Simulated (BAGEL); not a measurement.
**C2HF2Si (SMILES C#C[Si](F)F) at ROHF/6-31G(d) (density fitting with qzvpp-jkfit, spherical functions)**

What is the vertical doublet–quartet gap of C2HF2Si at ROHF/6-31G* (density fitting with qzvpp-jkfit, spherical functions)? 

The calculation is run with BAGEL 1.2.2.

21 further runs of the same task are left out: 3 that didn't finish, 18 set aside as unsound or not needed.

## (1) The system as given

C2HF2Si: 6 atoms, total charge 0, spin state doublet. As SMILES, `C#C[Si](F)F`. Geometry: relaxed at PBE0-D4/def2-TZVP.

Bond lengths: C1–C2 1.207 Å, C2–Si3 1.808 Å, Si3–F4 1.588 Å, Si3–F5 1.588 Å, C1–H6 1.067 Å. Angles: C1–C2–Si3 171.4°, C2–Si3–F4 109.5°, C2–Si3–F5 109.5°, F4–Si3–F5 107.2°, C2–C1–H6 178.8°.

## (2) The energy at ROHF/6-31G(d) (density fitting with qzvpp-jkfit, spherical functions)

The input, input.json:

```json
{ "bagel": [

{
  "title": "molecule",
  "basis": "6-31gs.json",
  "df_basis": "qzvpp-jkfit",
  "angstrom": "true",
  "geometry": [
    { "atom": "C", "xyz": [   -0.085900,    0.313400,    1.696400 ] },
    { "atom": "C", "xyz": [   -0.084900,    0.112400,    0.506300 ] },
    { "atom": "Si", "xyz": [   -0.336300,   -0.088600,   -1.273300 ] },
    { "atom": "F", "xyz": [   -0.156000,   -1.617200,   -1.664300 ] },
    { "atom": "F", "xyz": [    0.771500,    0.732700,   -2.060700 ] },
    { "atom": "H", "xyz": [   -0.066400,    0.483200,    2.749300 ] }
  ]
},
{
  "title": "rohf",
  "nopen": 1
},
{
  "title": "print",
  "file": "orbitals.molden",
  "orbitals": "true"
}

]}
```

The basis set 6-31G* is read from a file made from the Basis Set Exchange's data (not shown).

The run is started by

```bash
$ BAGEL_NUM_THREADS=1 BAGEL input.json > input.out
```

Output:

```text
* using 1 threads per process

  ===============================================================
  ===============================================================

  *** Geometry ***

  { "atom" : "C", "xyz" : [     -0.162327,      0.592240,      3.205731 ] },
  { "atom" : "C", "xyz" : [     -0.160438,      0.212405,      0.956768 ] },
  { "atom" : "Si", "xyz" : [     -0.635515,     -0.167430,     -2.406188 ] },
  { "atom" : "F", "xyz" : [     -0.294797,     -3.056065,     -3.145071 ] },
  { "atom" : "F", "xyz" : [      1.457924,      1.384602,     -3.894159 ] },
  { "atom" : "H", "xyz" : [     -0.125478,      0.913116,      5.195424 ] },

  Number of auxiliary basis functions:      450

  Since a DF basis is specified, we compute 2- and 3-index integrals:
    o Being stored without compression. Storage requirement is 0.021 GB

  Number of basis functions:       76
  Number of electrons      :       45

    * METHOD: MOLECULE                             0.20

  *** Open-shell HF ***

  === Nuclear Repulsion ===
   199.3484950240

      * DIIS with orbital gradients will be used.

  === ROHF iteration (6-31gs.json) ===
      0       -563.87509721          0.04627269           0.10
      1       -564.05034835          0.02844028           0.10
      2       -564.10414074          0.01727898           0.10
      3       -564.13557211          0.00158734           0.10
      4       -564.13614611          0.00085092           0.10
      5       -564.13635939          0.00021788           0.10
      6       -564.13640973          0.00007201           0.10
      7       -564.13642148          0.00002503           0.10
      8       -564.13642530          0.00000498           0.10
      9       -564.13642759          0.00000289           0.10
     10       -564.13642769          0.00000137           0.10
     11       -564.13642771          0.00000071           0.10
     12       -564.13642772          0.00000034           0.10
     13       -564.13642773          0.00000017           0.10
     14       -564.13642773          0.00000008           0.10
     15       -564.13642773          0.00000003           0.10
     16       -564.13642773          0.00000002           0.09
     17       -564.13642773          0.00000001           0.10
    * SCF iteration converged.

    * S^2 (ROHF) is 0.7500

    * Permanent dipole moment:
           (    0.534934,    -0.350352,    -0.824868) a.u.

    * METHOD: ROHF                                 1.92

    * METHOD: PRINT                                0.02

  ===============================================================
```

Wall time 2.3 s (1 thread of Arm Neoverse V1, shared host); peak memory 0.1 GiB.

## (3) The quartet

The input, input.json:

```json
{ "bagel" : [

{
  "title" : "molecule",
  "basis" : "6-31gs.json",
  "df_basis" : "qzvpp-jkfit",
  "angstrom" : true,
  "geometry" : [
    { "atom" : "C", "xyz" : [      -0.085900,       0.313400,       1.696400 ] },
    { "atom" : "C", "xyz" : [      -0.084900,       0.112400,       0.506300 ] },
    { "atom" : "Si", "xyz" : [      -0.336300,      -0.088600,      -1.273300 ] },
    { "atom" : "F", "xyz" : [      -0.156000,      -1.617200,      -1.664300 ] },
    { "atom" : "F", "xyz" : [       0.771500,       0.732700,      -2.060700 ] },
    { "atom" : "H", "xyz" : [      -0.066400,       0.483200,       2.749300 ] }
  ]
},

{
  "title" : "rohf",
  "nopen" : 3
},

{
  "title" : "print",
  "file" : "orbitals.molden",
  "orbitals" : true
}

]}
```

The basis set 6-31G* is read from a file made from the Basis Set Exchange's data (not shown).

The run is started by

```bash
$ BAGEL_NUM_THREADS=1 BAGEL input.json > input.out
```

Output:

```text
* using 1 threads per process

  ===============================================================
  ===============================================================

  *** Geometry ***

  { "atom" : "C", "xyz" : [     -0.162327,      0.592240,      3.205731 ] },
  { "atom" : "C", "xyz" : [     -0.160438,      0.212405,      0.956768 ] },
  { "atom" : "Si", "xyz" : [     -0.635515,     -0.167430,     -2.406188 ] },
  { "atom" : "F", "xyz" : [     -0.294797,     -3.056065,     -3.145071 ] },
  { "atom" : "F", "xyz" : [      1.457924,      1.384602,     -3.894159 ] },
  { "atom" : "H", "xyz" : [     -0.125478,      0.913116,      5.195424 ] },

  Number of auxiliary basis functions:      450

  Since a DF basis is specified, we compute 2- and 3-index integrals:
    o Being stored without compression. Storage requirement is 0.021 GB

  Number of basis functions:       76
  Number of electrons      :       45

    * METHOD: MOLECULE                             0.20

  *** Open-shell HF ***

  === Nuclear Repulsion ===
   199.3484950240

      * DIIS with orbital gradients will be used.

  === ROHF iteration (6-31gs.json) ===
      0       -563.72699678          0.04329943           0.10
      1       -563.88748159          0.02742907           0.10
      2       -563.94066020          0.01662606           0.10
      3       -563.97121934          0.00111755           0.10
      4       -563.97198364          0.00033356           0.10
      5       -563.97213720          0.00015134           0.11
      6       -563.97217091          0.00004763           0.10
      7       -563.97218064          0.00002221           0.10
      8       -563.97218212          0.00001055           0.10
      9       -563.97218221          0.00000201           0.10
     10       -563.97218197          0.00000076           0.10
     11       -563.97218194          0.00000029           0.11
     12       -563.97218194          0.00000014           0.10
     13       -563.97218194          0.00000007           0.11
     14       -563.97218194          0.00000005           0.11
     15       -563.97218194          0.00000004           0.10
     16       -563.97218194          0.00000004           0.11
     17       -563.97218194          0.00000004           0.10
     18       -563.97218194          0.00000004           0.11
     19       -563.97218194          0.00000004           0.10
     20       -563.97218194          0.00000004           0.10
     21       -563.97218194          0.00000004           0.10
     22       -563.97218194          0.00000003           0.10
     23       -563.97218194          0.00000002           0.10
     24       -563.97218194          0.00000002           0.10
     25       -563.97218194          0.00000001           0.11
    * SCF iteration converged.

    * S^2 (ROHF) is 3.7500

    * Permanent dipole moment:
           (    0.497287,    -0.371482,    -1.038196) a.u.

    * METHOD: ROHF                                 2.82

    * METHOD: PRINT                                0.02

  ===============================================================
```

Run time: 3.3 s. Hardware: 1 thread of Arm Neoverse V1, shared host; peak memory 0.1 GiB.

## (4) Results

Level: ROHF/6-31G* (density fitting with qzvpp-jkfit, spherical functions).

| quantity | value |
| --- | --- |
| doublet: total energy | -564.13643 Eh |
| doublet: dipole moment | 2.65 D |
| doublet: ⟨S²⟩ | 0.750 |
| quartet: total energy | -563.97218 Eh |
| quartet: dipole moment | 3.07 D |
| quartet: ⟨S²⟩ | 3.750 |
| vertical energy of the quartet above the doublet | 4.469 eV |

In words: At this shape the quartet lies 4.47 eV (431 kJ/mol) above the doublet.
